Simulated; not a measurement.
# Hf2Te3F2: a trial structure relaxed, part 2 of 4

Aim: relax a trial structure of Hf2Te3F2 and see where it ends.

DFT PBE, scalar-relativistic, plane waves, PAW. The steps go on from the part before.

## Step 3: A loose first relaxation

input.yaml reads:

```yaml
crystal:
  lattice:
    - [5.06903781, 0.0, 0.0]
    - [0.0, 5.06903781, 0.0]
    - [0.0, 0.0, 6.28092213]
  atoms:
    - { symbol: Hf, position: [0.0, 0.0, 0.0] }
    - { symbol: Hf, position: [0.5, 0.5, 0.5] }
    - { symbol: Te, position: [0.5, 0.0, 0.0] }
    - { symbol: Te, position: [0.0, 0.5, 0.0] }
    - { symbol: Te, position: [0.5, 0.5, 0.0] }
    - { symbol: F, position: [0.5, 0.0, 0.5] }
    - { symbol: F, position: [0.0, 0.5, 0.5] }
basis:
  ecutwfc: 420
kpoints:
  mp_grid: { grid: [4, 4, 4] }
hamiltonian:
  xc: pbe
scf:
  occupations: { method: gaussian, width: 0.1 }
  lower_state_search: "off"
output:
  forces: true
  stress: true
  eigenvalues: true
relax:
  adjacent_minimum: "off"
  f_tol: 0.04
  max_steps: 70
  cell: { stress_tol: 0.4 }
```

On the command line:

```console
dft run input.yaml --threads 1 --pin off --max-ram 2560MiB --backend cpu --events-out ev --progress --plain --runs-dir out
```

Output:

```text
Warning: RAYON_NUM_THREADS=1 ignored (pool sized by the plan → 1); use --threads N
Engine: dft, x86_64-unknown-linux-gnu
Pseudopotentials: kind: paw
Pseudopotential: Hf, paw, valence charge 26, recommended cutoff 420 eV (normal), Hf.paw
Pseudopotential: Te, paw, valence charge 16, recommended cutoff 420 eV (normal), Te.paw
Pseudopotential: F, paw, valence charge 7, recommended cutoff 420 eV (normal), F.paw
Functional definition: PBE
  parameter kappa = 0.804
  parameter beta = 0.06672455060314922
  exchange = pbe_x(kappa = kappa, mu = beta*pi^2/3)
  correlation = pbe_c(beta = beta)
Crystal: 7 atoms, lattice volume = 161.389 Å³
Basis set: ecut = 420 eV, 3161 PW (Γ), exchange–correlation on 72×72×90 points (8 copies of the dense FFT grid, shifted against one another)
Bands: 69, of which v1, the nominal top of the filled ones, is band 57 counted from 1 (56 counted from 0)
Symmetry: 16 space group operations
Space group: P4/mmm (ITA 123), of the structure as read, at distance tolerance 5.4e-5 Å
k-points: 18 of 64
Non-local potential: Hf, projectors of the file, l = 0: 3, l = 1: 2, l = 2: 2, l = 3: 3
Non-local potential: Te, projectors of the file, l = 0: 2, l = 1: 2, l = 2: 2, l = 3: 2
Non-local potential: F, projectors of the file, l = 0: 2, l = 1: 2, l = 2: 1
PAW form: soft (Blöchl's): semilocal exchange-correlation on the pseudo side does not see the compensation charge
PAW one-centre angular grid: Hf, 590 points (default); XC on 64 Gauss nodes
PAW one-centre angular grid: Te, 590 points (default); XC on 64 Gauss nodes
PAW one-centre angular grid: F, 110 points (default); XC on 64 Gauss nodes
Initial density: superposition of atomic densities (neutral atoms: chi_scale 0, normalization atom), corrected by the library's trained network
Initial wavefunctions: pseudopotential atomic-orbital guess
Functional: x = pbe(κ = 0.804, μ = 0.2195149727645171), c = pbe(β = 0.06672455060314922)
SCF iter   1: F=—  HF=-53991.417904 eV  |F-HF|=—  |Δ(HF+E_count)|=         —  Δρ=9.43e-3  dr2=4.54e-1  ethr=1.77e-3  ⟨swp⟩=6.6  Hψ=5066  notcnv=0
preconditioner: auto → LDOS  [metal: Δε(μ)=0.045 eV  Ē_g=12.159 eV  σ=0.100 eV  W_gap=0.25  n_scr=40 (ndim 8)  ℏωp=24.1 eV  f_vac=0.132  D(μ)=4.13/eV (n_scr^D=28)  β→1.0]
SCF iter   2: F=—  HF=-53991.363925 eV  |F-HF|=—  |Δ(HF+E_count)|=   5.40e-2  Δρ=4.80e-3  dr2=1.44e-1  ethr=3.98e-4  ⟨swp⟩=2.8  Hψ=1810  notcnv=0  defer=71
SCF iter   3: F=—  HF=-53991.352600 eV  |F-HF|=—  |Δ(HF+E_count)|=   1.13e-2  Δρ=2.08e-3  dr2=2.25e-2  ethr=1.27e-4  ⟨swp⟩=2.0  Hψ=1493  notcnv=0  defer=71
SCF iter   4: F=—  HF=-53991.350902 eV  |F-HF|=—  |Δ(HF+E_count)|=   1.70e-3  Δρ=5.85e-4  dr2=1.48e-3  ethr=1.97e-5  ⟨swp⟩=1.8  Hψ=1281  notcnv=0  defer=71
SCF iter   5: F=—  HF=-53991.350733 eV  |F-HF|=—  |Δ(HF+E_count)|=   1.68e-4  Δρ=2.57e-4  dr2=3.50e-4  ethr=1.30e-6  ⟨swp⟩=2.0  Hψ=1740  notcnv=0  defer=71
SCF iter   6: F=—  HF=-53991.350747 eV  |F-HF|=—  |Δ(HF+E_count)|=   1.41e-5  Δρ=1.68e-4  dr2=1.82e-4  ethr=3.07e-7  ⟨swp⟩=2.0  Hψ=1537  notcnv=0  defer=71
SCF iter   7: F=—  HF=-53991.350732 eV  |F-HF|=—  |Δ(HF+E_count)|=   1.52e-5  Δρ=4.78e-5  dr2=8.66e-6  ethr=1.59e-7  ⟨swp⟩=2.0  Hψ=1583  notcnv=0  defer=71
SCF iter   8: F=—  HF=-53991.350482 eV  |F-HF|=—  |Δ(HF+E_count)|=   2.50e-4  Δρ=1.43e-5  dr2=4.64e-7  ethr=7.60e-9  ⟨swp⟩=2.0  Hψ=1941  notcnv=0  defer=69
SCF iter   9: F=-53991.350482 eV  HF=-53991.350482 eV  |F-HF|=7.12e-8  |Δ(HF+E_count)|=   4.42e-8  Δρ=5.58e-6  dr2=5.60e-8  ethr=8.77e-11  ⟨swp⟩=11.1  Hψ=5933  notcnv=0
SCF 1 converged in 9 iterations: F = -53991.350482 eV  dr2 = 5.60e-8
relax step   1: F+E_penalty+E_count = -53991.35048189 eV  Δ(F+E_penalty+E_count) = +0.000e0 eV  max|allowed force component| = 6.888e-28 eV/Å  Δτ_max = 0.0000 Å  P = +25.402 GPa  Ω = 161.389 Å³  (9 SCF iters, dr2 threshold 1.00e-7 eV, accepted)
Crystal: 7 atoms, lattice volume = 177.118 Å³
Basis set: ecut = 420 eV, 3461 PW (Γ), exchange–correlation on 72×72×90 points (8 copies of the dense FFT grid, shifted against one another)
Initial density: handed on by an earlier stage of this run
Initial wavefunctions: those handed on with the density
SCF iter   1: F=—  HF=-53994.937380 eV  |F-HF|=—  |Δ(HF+E_count)|=         —  Δρ=3.24e-2  dr2=8.74e0  ethr=3.10e-3  ⟨swp⟩=8.0  Hψ=5315  notcnv=0
preconditioner: auto → LDOS  [metal: Δε(μ)=0.013 eV  Ē_g=11.862 eV  σ=0.100 eV  W_gap=0.07  n_scr=40 (ndim 8)  ℏωp=23.0 eV  f_vac=0.153  D(μ)=14.80/eV (n_scr^D=178)  β→1.0]
SCF iter   2: F=—  HF=-53994.024451 eV  |F-HF|=—  |Δ(HF+E_count)|=   9.13e-1  Δρ=1.48e-2  dr2=6.63e-1  ethr=3.10e-3  ⟨swp⟩=2.9  Hψ=1810  notcnv=0  defer=64
SCF iter   3: F=—  HF=-53994.008723 eV  |F-HF|=—  |Δ(HF+E_count)|=   1.57e-2  Δρ=4.60e-3  dr2=7.49e-2  ethr=5.82e-4  ⟨swp⟩=2.9  Hψ=2305  notcnv=0  defer=64
SCF iter   4: F=—  HF=-53993.988189 eV  |F-HF|=—  |Δ(HF+E_count)|=   2.05e-2  Δρ=1.75e-3  dr2=6.31e-3  ethr=6.57e-5  ⟨swp⟩=2.0  Hψ=2328  notcnv=0  defer=64
SCF iter   5: F=—  HF=-53993.987610 eV  |F-HF|=—  |Δ(HF+E_count)|=   5.78e-4  Δρ=8.01e-4  dr2=2.03e-3  ethr=5.54e-6  ⟨swp⟩=2.0  Hψ=2187  notcnv=0  defer=64
SCF iter   6: F=—  HF=-53993.987641 eV  |F-HF|=—  |Δ(HF+E_count)|=   3.07e-5  Δρ=3.41e-4  dr2=3.92e-4  ethr=1.78e-6  ⟨swp⟩=2.0  Hψ=2131  notcnv=0  defer=64
SCF iter   7: F=—  HF=-53993.987720 eV  |F-HF|=—  |Δ(HF+E_count)|=   7.92e-5  Δρ=1.11e-4  dr2=5.82e-5  ethr=3.44e-7  ⟨swp⟩=2.0  Hψ=2016  notcnv=0  defer=64
SCF iter   8: F=—  HF=-53993.987738 eV  |F-HF|=—  |Δ(HF+E_count)|=   1.79e-5  Δρ=3.52e-5  dr2=4.18e-6  ethr=5.10e-8  ⟨swp⟩=2.0  Hψ=1943  notcnv=0  defer=64
SCF iter   9: F=-53993.987739 eV  HF=-53993.987739 eV  |F-HF|=2.68e-7  |Δ(HF+E_count)|=   5.78e-7  Δρ=1.31e-5  dr2=4.51e-7  ethr=6.14e-10  ⟨swp⟩=11.9  Hψ=6831  notcnv=0
SCF 2 converged in 9 iterations: F = -53993.987739 eV  dr2 = 4.51e-7
relax step   2: F+E_penalty+E_count = -53993.98773919 eV  Δ(F+E_penalty+E_count) = -2.637e0 eV  max|allowed force component| = 6.649e-29 eV/Å  Δτ_max = 0.0000 Å  P = +9.920 GPa  Ω = 177.118 Å³  energy of the carried Pulay correction = -1.718e-2 eV  (9 SCF iters, dr2 threshold 7.00e-7 eV, accepted)
Crystal: 7 atoms, lattice volume = 180.792 Å³
Basis set: ecut = 420 eV, 3511 PW (Γ), exchange–correlation on 72×72×90 points (8 copies of the dense FFT grid, shifted against one another)
SCF iter   1: F=—  HF=-53995.068083 eV  |F-HF|=—  |Δ(HF+E_count)|=         —  Δρ=2.11e-2  dr2=3.74e0  ethr=3.10e-3  ⟨swp⟩=8.4  Hψ=6087  notcnv=0
preconditioner: auto → LDOS  [metal: Δε(μ)=0.040 eV  Ē_g=11.562 eV  σ=0.100 eV  W_gap=0.22  n_scr=48 (ndim 8)  ℏωp=22.8 eV  f_vac=0.143  D(μ)=12.05/eV (n_scr^D=130)  β→1.0]
SCF iter   2: F=—  HF=-53994.852554 eV  |F-HF|=—  |Δ(HF+E_count)|=   2.16e-1  Δρ=6.39e-3  dr2=1.82e-1  ethr=3.10e-3  ⟨swp⟩=1.8  Hψ=1493  notcnv=0  defer=31
SCF iter   3: F=—  HF=-53994.840504 eV  |F-HF|=—  |Δ(HF+E_count)|=   1.20e-2  Δρ=3.63e-3  dr2=4.11e-2  ethr=1.59e-4  ⟨swp⟩=2.0  Hψ=2368  notcnv=0  defer=46
SCF iter   4: F=—  HF=-53994.834611 eV  |F-HF|=—  |Δ(HF+E_count)|=   5.89e-3  Δρ=9.80e-4  dr2=2.88e-3  ethr=3.60e-5  ⟨swp⟩=2.0  Hψ=2207  notcnv=0  defer=46
SCF iter   5: F=—  HF=-53994.833791 eV  |F-HF|=—  |Δ(HF+E_count)|=   8.20e-4  Δρ=3.86e-4  dr2=3.99e-4  ethr=2.53e-6  ⟨swp⟩=2.7  Hψ=2228  notcnv=0  defer=46
SCF iter   6: F=—  HF=-53994.834164 eV  |F-HF|=—  |Δ(HF+E_count)|=   3.73e-4  Δρ=1.79e-4  dr2=7.07e-5  ethr=3.50e-7  ⟨swp⟩=2.0  Hψ=2266  notcnv=0  defer=45
SCF iter   7: F=—  HF=-53994.834149 eV  |F-HF|=—  |Δ(HF+E_count)|=   1.54e-5  Δρ=7.02e-5  dr2=1.30e-5  ethr=6.20e-8  ⟨swp⟩=2.8  Hψ=2243  notcnv=0  defer=45
SCF iter   8: F=—  HF=-53994.834154 eV  |F-HF|=—  |Δ(HF+E_count)|=   5.21e-6  Δρ=4.58e-5  dr2=1.43e-5  ethr=1.14e-8  ⟨swp⟩=2.0  Hψ=2233  notcnv=0  defer=45
SCF iter   9: F=—  HF=-53994.834153 eV  |F-HF|=—  |Δ(HF+E_count)|=   1.19e-6  Δρ=1.95e-5  dr2=2.56e-6  ethr=1.14e-8  ⟨swp⟩=2.0  Hψ=1583  notcnv=0  defer=45
SCF iter  10: F=-53994.834152 eV  HF=-53994.834153 eV  |F-HF|=3.63e-7  |Δ(HF+E_count)|=   6.50e-8  Δρ=8.01e-6  dr2=4.45e-7  ethr=6.14e-10  ⟨swp⟩=11.6  Hψ=6117  notcnv=0
SCF 3 converged in 10 iterations: F = -53994.834152 eV  dr2 = 4.45e-7
relax step   3: F+E_penalty+E_count = -53994.83415247 eV  Δ(F+E_penalty+E_count) = -8.464e-1 eV  max|allowed force component| = 3.595e-29 eV/Å  Δτ_max = 0.0000 Å  P = +3.316 GPa  Ω = 180.792 Å³  energy of the carried Pulay correction = -2.021e-2 eV  (10 SCF iters, dr2 threshold 7.00e-7 eV, accepted)
[... 15 lines left out ...]
relax step   4: F+E_penalty+E_count = -53994.93142020 eV  Δ(F+E_penalty+E_count) = -9.727e-2 eV  max|allowed force component| = 1.909e-28 eV/Å  Δτ_max = 0.0000 Å  P = -1.353 GPa  Ω = 189.175 Å³  energy of the carried Pulay correction = -2.840e-2 eV  (10 SCF iters, dr2 threshold 7.00e-7 eV, accepted)
[... 14 lines left out ...]
relax step   5: F+E_penalty+E_count = -53994.95214353 eV  Δ(F+E_penalty+E_count) = -2.072e-2 eV  max|allowed force component| = 1.280e-28 eV/Å  Δτ_max = 0.0000 Å  P = -0.048 GPa  Ω = 185.043 Å³  energy of the carried Pulay correction = -2.419e-2 eV  (9 SCF iters, dr2 threshold 7.00e-7 eV, accepted)
[... 14 lines left out ...]
relax step   6: F+E_penalty+E_count = -53995.07701904 eV  Δ(F+E_penalty+E_count) = -1.249e-1 eV  max|allowed force component| = 2.542e-28 eV/Å  Δτ_max = 0.0000 Å  P = +0.891 GPa  Ω = 185.043 Å³  stress off target by 1.24e0 GPa  SCF on the basis re-selected at this cell (its energy is not comparable with the rows above)  (9 SCF iters)
[... 14 lines left out ...]
relax step   7: F+E_penalty+E_count = -53995.08351346 eV  Δ(F+E_penalty+E_count) = -6.494e-3 eV  max|allowed force component| = 4.294e-29 eV/Å  Δτ_max = 0.0000 Å  P = +0.129 GPa  Ω = 186.946 Å³  energy of the carried Pulay correction = -1.948e-3 eV  (8 SCF iters, dr2 threshold 7.00e-7 eV, accepted)
iter 1 solved again at ethr=1.51e-7 eV; its pass at ethr=3.10e-3 eV (dr2=1.72e-4 eV) is discarded
SCF iter   1: F=—  HF=-53995.084592 eV  |F-HF|=—  |Δ(HF+E_count)|=         —  Δρ=1.37e-4  dr2=4.52e-6  ethr=1.51e-7  ⟨swp⟩=4.0  Hψ=8107  notcnv=0
preconditioner: auto → LDOS  [metal: Δε(μ)=0.031 eV  Ē_g=11.345 eV  σ=0.100 eV  W_gap=0.17  n_scr=56 (ndim 8)  ℏωp=22.4 eV  f_vac=0.140  D(μ)=8.87/eV (n_scr^D=80)  β→1.0]
SCF iter   2: F=—  HF=-53995.085611 eV  |F-HF|=—  |Δ(HF+E_count)|=   1.02e-3  Δρ=4.31e-5  dr2=2.43e-6  ethr=3.96e-9  ⟨swp⟩=2.9  Hψ=2336  notcnv=0
SCF iter   3: F=—  HF=-53995.085606 eV  |F-HF|=—  |Δ(HF+E_count)|=   4.59e-6  Δρ=1.31e-5  dr2=6.10e-7  ethr=2.13e-9  ⟨swp⟩=2.1  Hψ=2260  notcnv=0
SCF iter   4: F=—  HF=-53995.085609 eV  |F-HF|=—  |Δ(HF+E_count)|=   2.57e-6  Δρ=6.97e-6  dr2=1.37e-7  ethr=5.35e-10  ⟨swp⟩=2.0  Hψ=1607  notcnv=0
SCF iter   5: F=—  HF=-53995.085610 eV  |F-HF|=—  |Δ(HF+E_count)|=   1.25e-6  Δρ=4.09e-6  dr2=7.12e-8  ethr=1.20e-10  ⟨swp⟩=2.0  Hψ=2206  notcnv=0
SCF iter   6: F=-53995.085610 eV  HF=-53995.085610 eV  |F-HF|=9.90e-10  |Δ(HF+E_count)|=   1.08e-7  Δρ=7.57e-7  dr2=3.34e-9  ethr=3.93e-12  ⟨swp⟩=3.8  Hψ=5561  notcnv=0
SCF 8 converged in 6 iterations: F = -53995.085610 eV  dr2 = 3.34e-9
relax step   8: F+E_penalty+E_count = -53995.08560990 eV  Δ(F+E_penalty+E_count) = -2.096e-3 eV  max|allowed force component| = 2.660e-29 eV/Å  Δτ_max = 0.0000 Å  P = +0.132 GPa  Ω = 186.946 Å³  stress off target by 1.88e-1 GPa  SCF on the basis re-selected at this cell (its energy is not comparable with the rows above)  (6 SCF iters)
basis re-selected at this cell: Δ(F+E_penalty+E_count) = -2.096e-3 eV, ΔP = +0.003 GPa vs the last step (what re-selecting the basis moved, of the pressure what is left beyond the Pulay correction that the steps carried, after the strain that the cell walked since its last selection, with what the two solves' SCF thresholds leave and, on support functions, any second-order correction that the steps lacked; it is no measure of the basis error at this ecutwfc). This SCF's stress stands 1.88e-1 GPa from its target on what of the cell is left free (relax.cell.stress_tol is 4.00e-1 GPa) and its largest allowed force component is 2.66e-29 eV/Å (relax.f_tol is 4.00e-2 eV/Å): within both
SCF converged after 6 iterations
Free energy (F): -53995.085610 eV
Harris-Foulkes:  -53995.085610 eV  (|F-HF|=9.90e-10)
Internal energy: -53995.041226 eV  (E = F + TS)
E sigma→0 (E₀):  -53995.063418 eV
Entropy (-TS):   -0.044384 eV (-6.341 meV/atom)
Fermi energy:    10.197607 eV
--- Per-component energies (eV) ---
  E_band       = -1287.845672
  E_kinetic    = 1791.368385
  E_local      = -19134.160248  (includes V_loc(G=0)·N_el)
  E_nonlocal   = -3275.292686
  E_hartree    = 9391.850518
  E_xc         = -1126.849162
  E_vxc        = -1042.048564  (∫ρ·V_xc dr)
  E_paw        = -28236.567689  (= ΣΔE_a)
  E_vpaw       = 1588.581791  (= ΣTr[D̂ρ^β])
  E_aug_tail   = 0.003591  (compensation charges beyond the density's cutoff)
  E_ewald      = -13405.393936
  E_smearing   = -0.044384  (= −TS)
  E_closure    = 0.000000  (closes the sum)
  Σ components = -53995.085610   (vs F -53995.085610, Δ=0.00e0)
--- Forces (eV/Å), atoms counted from 1 ---
  atom   1  Hf    -0.00000000    -0.00000000     0.00000000
  atom   2  Hf     0.00000000     0.00000000     0.00000000
  atom   3  Te    -0.00000000     0.00000000     0.00000000
  atom   4  Te     0.00000000    -0.00000000     0.00000000
  atom   5  Te     0.00000000     0.00000000     0.00000000
  atom   6  F      0.00000000     0.00000000     0.00000000
  atom   7  F      0.00000000     0.00000000     0.00000000
  max |Σ_I F_I| component: 7.89e-29 eV/Å
--- Stress (GPa, compression-positive) ---
        0.187893       0.000000       0.000000
        0.000000       0.187893       0.000000
        0.000000       0.000000       0.019757
  P = ⅓ Tr σ = 0.1318 GPa (1.318 kbar)
--- Band table (eV; the first three rows and the last of 18) ---
  k-point 0: bands = ["-54.4364", "-53.2860", "-28.1352", "-28.0903", "-27.9556", "-27.9556", "-27.9504", "-27.4855", "-27.4658", "-27.4422", "-27.4422", "-27.4149", "-27.4111", "-27.3115", "-27.3101", "-27.2902", "-27.2902", "-23.0828", "-23.0828", "-22.7462", "-22.1277", "-21.8526", "-21.8526", "-12.3593", "-12.3374", "-4.5393", "-4.5393", "-4.4192", "-4.3967", "-4.3956", "-4.3446", "-4.3446", "-4.3378", "-3.3329", "-3.3140", "-3.3140", "-3.2581", "-3.2356", "-3.1573", "-3.1573", "-1.5140", "0.2232", "3.1528", "3.1528", "4.4105", "5.4270", "5.6061", "5.6061", "6.1844", "6.1844", "6.7334", "7.6217", "7.6217", "9.1034", "9.2173", "9.4127", "9.4127", "9.6894", "9.8810", "10.6601", "10.6966", "10.6966", "10.7077", "10.8466", "10.9624", "11.6679", "11.7323", "14.5372", "14.5372"]
  k-point 1: bands = ["-54.4364", "-53.2860", "-28.1352", "-28.0903", "-27.9557", "-27.9557", "-27.9523", "-27.4856", "-27.4658", "-27.4422", "-27.4422", "-27.4149", "-27.4111", "-27.3114", "-27.3101", "-27.2902", "-27.2902", "-23.0827", "-23.0827", "-22.7429", "-22.1278", "-21.8526", "-21.8526", "-12.3585", "-12.3369", "-4.5393", "-4.5393", "-4.4350", "-4.3967", "-4.3957", "-4.3443", "-4.3443", "-4.2896", "-3.3330", "-3.3140", "-3.3140", "-3.2581", "-3.2356", "-3.1573", "-3.1573", "-1.5500", "0.2682", "3.1464", "3.1464", "4.3392", "5.5368", "5.5368", "5.7835", "6.1311", "6.2153", "6.2153", "7.5484", "7.5484", "8.8831", "9.0315", "9.2822", "9.7785", "9.7785", "9.9156", "10.6030", "10.6850", "10.6850", "10.9302", "11.0389", "11.6457", "11.7383", "12.4725", "14.3213", "14.3213"]
  k-point 2: bands = ["-54.4364", "-53.2860", "-28.1352", "-28.0903", "-27.9557", "-27.9557", "-27.9542", "-27.4857", "-27.4658", "-27.4422", "-27.4422", "-27.4149", "-27.4111", "-27.3114", "-27.3100", "-27.2902", "-27.2902", "-23.0825", "-23.0825", "-22.7397", "-22.1278", "-21.8526", "-21.8526", "-12.3577", "-12.3365", "-4.5393", "-4.5393", "-4.4432", "-4.3967", "-4.3958", "-4.3440", "-4.3440", "-4.2488", "-3.3330", "-3.3140", "-3.3140", "-3.2581", "-3.2356", "-3.1573", "-3.1573", "-1.5851", "0.3307", "3.1398", "3.1398", "4.0387", "5.4723", "5.4723", "6.1629", "6.2524", "6.2524", "6.2842", "7.4723", "7.4723", "8.1788", "8.3177", "9.3579", "10.2735", "10.2735", "10.4767", "10.4882", "10.5970", "10.5970", "10.9040", "11.1575", "11.6185", "11.7632", "13.7447", "13.7447", "13.8882"]
  k-point 17: bands = ["-54.4364", "-53.2859", "-28.1060", "-28.0871", "-27.9536", "-27.9536", "-27.9402", "-27.5001", "-27.5001", "-27.4450", "-27.4439", "-27.4151", "-27.4151", "-27.3167", "-27.3167", "-27.2913", "-27.2897", "-23.0839", "-23.0839", "-22.7396", "-22.1265", "-21.8397", "-21.8397", "-12.3337", "-12.3337", "-4.5381", "-4.5381", "-4.3968", "-4.3954", "-4.3504", "-4.3435", "-4.3435", "-3.3322", "-3.3257", "-3.3257", "-3.2570", "-3.2356", "-3.1662", "-3.1662", "-3.0558", "-2.0869", "-2.0869", "3.9184", "4.0517", "5.2920", "5.4835", "5.8757", "6.1421", "6.1797", "6.1797", "6.4210", "7.1111", "7.1111", "7.7708", "7.7708", "7.8030", "7.9376", "10.6628", "10.6994", "11.2333", "11.2333", "11.9004", "11.9494", "11.9635", "11.9635", "12.6285", "12.9480", "14.8928", "14.8928"]
--- Relaxed structure (6 steps of the walk, 6 accepted, 2 SCFs on fresh bases) ---
  F+E_penalty+E_count = -53995.08560990 eV   max|allowed force component| = 2.660e-29 eV/Å   (the final SCF, on the basis selected at the relaxed cell)
  cell:  # Å, volume = 186.9460 Å³
    - [5.652334184128073, 3.227604888548209e-33, 0.0]
    - [3.227604888548209e-33, 5.652334184128073, 0.0]
    - [0.0, 0.0, 5.8514112850618565]
  atoms:
    - { symbol: Hf, position: [-1.1883192563144736e-33, -3.25998563242377e-34, 0.0] }
    - { symbol: Hf, position: [0.5, 0.5, 0.5] }
    - { symbol: Te, position: [0.5, -2.2047767097490055e-35, 0.0] }
    - { symbol: Te, position: [2.1550699321976425e-33, 0.5, 0.0] }
    - { symbol: Te, position: [0.5, 0.5, 0.0] }
    - { symbol: F, position: [0.5, -2.2048926582184061e-35, 0.5] }
    - { symbol: F, position: [-1.2448045470277556e-34, 0.5, 0.5] }
```

Wall time 2.2 min (1 thread of Intel Xeon at 2.60GHz (Ice Lake), shared host); peak memory 0.61 GiB.

Step by step:

```
step  E - E(step 1) (eV/cell)  largest force component (eV/Å)  pressure (GPa)  volume (Å³)
   1                   0.0000                          0.0000           25.40       161.39
   2                  -2.6373                          0.0000            9.92       177.12
   3                  -3.4837                          0.0000            3.32       180.79
   4                  -3.5809                          0.0000           -1.35       189.17
   5                  -3.6017                          0.0000           -0.05       185.04
   6                  -3.7265                          0.0000            0.89       185.04
   7                  -3.7330                          0.0000            0.13       186.95
   8                  -3.7351                          0.0000            0.13       186.95
```

Step 1 is the start. Steps 6, 8 each repeat the geometry before them on a plane-wave basis chosen anew, so the energy can jump there without any move.

|  | before | after | change |
| --- | --- | --- | --- |
| a (Å) | 5.069 | 5.652 | +11.5 % |
| b (Å) | 5.069 | 5.652 | +11.5 % |
| c (Å) | 6.281 | 5.851 | -6.8 % |
| volume (Å³/atom) | 23.06 | 26.71 | +15.8 % |
| shortest distance (Å) | 2.535 | 2.826 | +11.5 % |
| space group (0.01 Å) | P4/mmm | P4/mmm | same |

The run keeps the 16 symmetry operations of the start, so it could not have lowered the symmetry.

(Part 2 of 4 ends here.)
